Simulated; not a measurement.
**GaH2ClO (SMILES [OH][GaH][Cl]): CAM-B3LYP/def2-SVPD**

Aim: the vertical ionisation energy of GaH2ClO at CAM-B3LYP/def2-SVPD, from 2 runs. 

Program for the calculation: unnamed code.

50 further runs of the same task are left out: 1 that didn't finish, 49 set aside as unsound or not needed. Runs told in other sessions of the task aren't counted.

## (1) The system as given

GaH2ClO: 5 atoms, total charge 0, spin state singlet. SMILES: `[OH][GaH][Cl]`. The coordinates come from a PBE0-D4/def2-TZVP relaxation. This is one conformer, not always the lowest.

Bond lengths: O1–Ga2 1.772 Å, Ga2–Cl3 2.145 Å, O1–H4 0.960 Å, Ga2–H5 1.541 Å. Angles: O1–Ga2–Cl3 115.0°, O1–Ga2–H5 122.5°, Cl3–Ga2–H5 122.5°, Ga2–O1–H4 113.5°.

## (2) A single-point energy at CAM-B3LYP/def2-SVPD

File job.yaml:

```yaml
crystal:
  periodic: [false, false, false]
  atoms:
    - {symbol: O, position_ang: [-1.152400, 0.516000, -0.496900]}
    - {symbol: Ga, position_ang: [0.470000, 0.208100, 0.146200]}
    - {symbol: Cl, position_ang: [0.927500, -1.856600, 0.504600]}
    - {symbol: H, position_ang: [-1.672300, -0.281800, -0.622300]}
    - {symbol: H, position_ang: [1.477200, 1.340600, 0.426900]}
basis:
  gaussian:
    orbitals: def2-SVPD
hamiltonian:
  xc: {name: CAM-B3LYP}
accuracy: high
output:
  orbitals: {seedname: orbitals}
```

Command:

```
dft run job.yaml --threads 1 --pin off --max-ram 3480MiB --events-out events.jsonl --progress --plain --runs-dir runs
```

Output:

```text
Warning: RAYON_NUM_THREADS=1 ignored (pool sized by the plan → 1); use --threads N
Functional definition: CAM-B3LYP
  name "CAM-B3LYP"
  parameter alpha = 0.19
  parameter beta = 0.46
  parameter omega = 0.33/bohr
  parameter ac = 0.81
  exchange = (1 - alpha - beta)*b88_x + beta*b88_x_sr(omega) + alpha*exact_x + beta*exact_x_lr(omega)
  correlation = (1 - ac)*vwn5_c + ac*lyp_c
1964 factors; integrals over basis functions are off by at most 4.3e-9 eV
523 factors; integrals over basis functions are off by at most 2.1e-9 eV
mean field evaluation 1: about -66967.8305 eV, gradient 5.8e1 eV
mean field evaluation 2: about -66956.0689 eV, gradient 9.8e1 eV
mean field evaluation 4: about -66973.5404 eV, gradient 4.1e0 eV
mean field evaluation 8: about -66973.6143 eV, gradient 2.4e-1 eV
mean field evaluation 16: about -66973.6144 eV, gradient 3.0e-5 eV
mean field -66973.61442087 eV, -2461.2349336205 hartree, gradient 2.1e-8 eV, S^2 0.000000; 0 other end points of the search recorded, 0 dependent functions left out
reference -66973.61443783 eV, -2461.2349342438 hartree; 29, 29 occupied and 75, 75 virtual orbitals, 1964 factors
Total energy: -66973.61443783 eV, -2461.2349342438 hartree
```

Run time: 13 s. Hardware: 1 thread of Intel Xeon Platinum 8259CL at 2.50GHz (Skylake/Cascade Lake), shared host; peak memory 0.44 GiB.

## (3) The doublet cation

File job.yaml:

```yaml
crystal:
  periodic: [false, false, false]
  atoms:
    - symbol: O
      position_ang: [-1.152400, 0.516000, -0.496900]
    - symbol: Ga
      position_ang: [0.470000, 0.208100, 0.146200]
    - symbol: Cl
      position_ang: [0.927500, -1.856600, 0.504600]
    - symbol: H
      position_ang: [-1.672300, -0.281800, -0.622300]
    - symbol: H
      position_ang: [1.477200, 1.340600, 0.426900]
basis:
  gaussian:
    orbitals: def2-SVPD
total_charge: 1
magnetization:
  spin_polarized: true
  initial_magnetization: 1
hamiltonian:
  xc: {name: CAM-B3LYP}
accuracy: high
output: {orbitals: {seedname: orbitals}}
```

Command:

```
dft run job.yaml --threads 1 --pin off --max-ram 3480MiB --events-out events.jsonl --progress --plain --runs-dir runs
```

Output:

```text
Warning: RAYON_NUM_THREADS=1 ignored (pool sized by the plan → 1); use --threads N
[... 8 set-up lines as earlier in the session ...]
1963 factors; integrals over basis functions are off by at most 4.3e-9 eV
523 factors; integrals over basis functions are off by at most 2.1e-9 eV
mean field evaluation 1: about -66947.0809 eV, gradient 6.1e1 eV
mean field evaluation 2: about -66852.9328 eV, gradient 1.4e2 eV
mean field evaluation 4: about -66960.4949 eV, gradient 1.4e1 eV
mean field evaluation 8: about -66961.7521 eV, gradient 1.1e0 eV
mean field evaluation 16: about -66961.9688 eV, gradient 3.3e-1 eV
mean field evaluation 32: about -66961.9715 eV, gradient 6.6e-5 eV
mean field -66961.97146567 eV, -2460.8070629090 hartree, gradient 8.8e-8 eV, S^2 0.761105; 6 other end points of the search recorded, 0 dependent functions left out
reference -66961.97148359 eV, -2460.8070635676 hartree; 29, 28 occupied and 75, 76 virtual orbitals, 1963 factors
Total energy: -66961.97148359 eV, -2460.8070635676 hartree
```

Run time: 53 s. Hardware: 1 thread of Intel Xeon Platinum 8259CL at 2.50GHz (Skylake/Cascade Lake), shared host; peak memory 0.66 GiB.

## (4) Summary of results

At CAM-B3LYP/def2-SVPD:

| quantity | value |
| --- | --- |
| singlet GaH2ClO: total energy | -2461.23493 Eh |
| singlet GaH2ClO: HOMO energy | -10.46 eV |
| singlet GaH2ClO: LUMO energy | -0.35 eV |
| singlet GaH2ClO: HOMO–LUMO gap | 10.10 eV |
| doublet cation: total energy | -2460.80706 Eh |
| doublet cation: HOMO energy (highest over α and β) | -17.11 eV |
| doublet cation: LUMO energy (lowest over α and β) | -12.84 eV |
| doublet cation: ⟨S²⟩ | 0.761 |
| vertical ionisation energy (to the doublet cation) | 11.643 eV |

What this shows: Removing an electron at fixed nuclei costs 11.64 eV (268 kcal/mol). −ε(HOMO) before ionisation, 10.46 eV, is 1.19 eV below this ionisation energy.
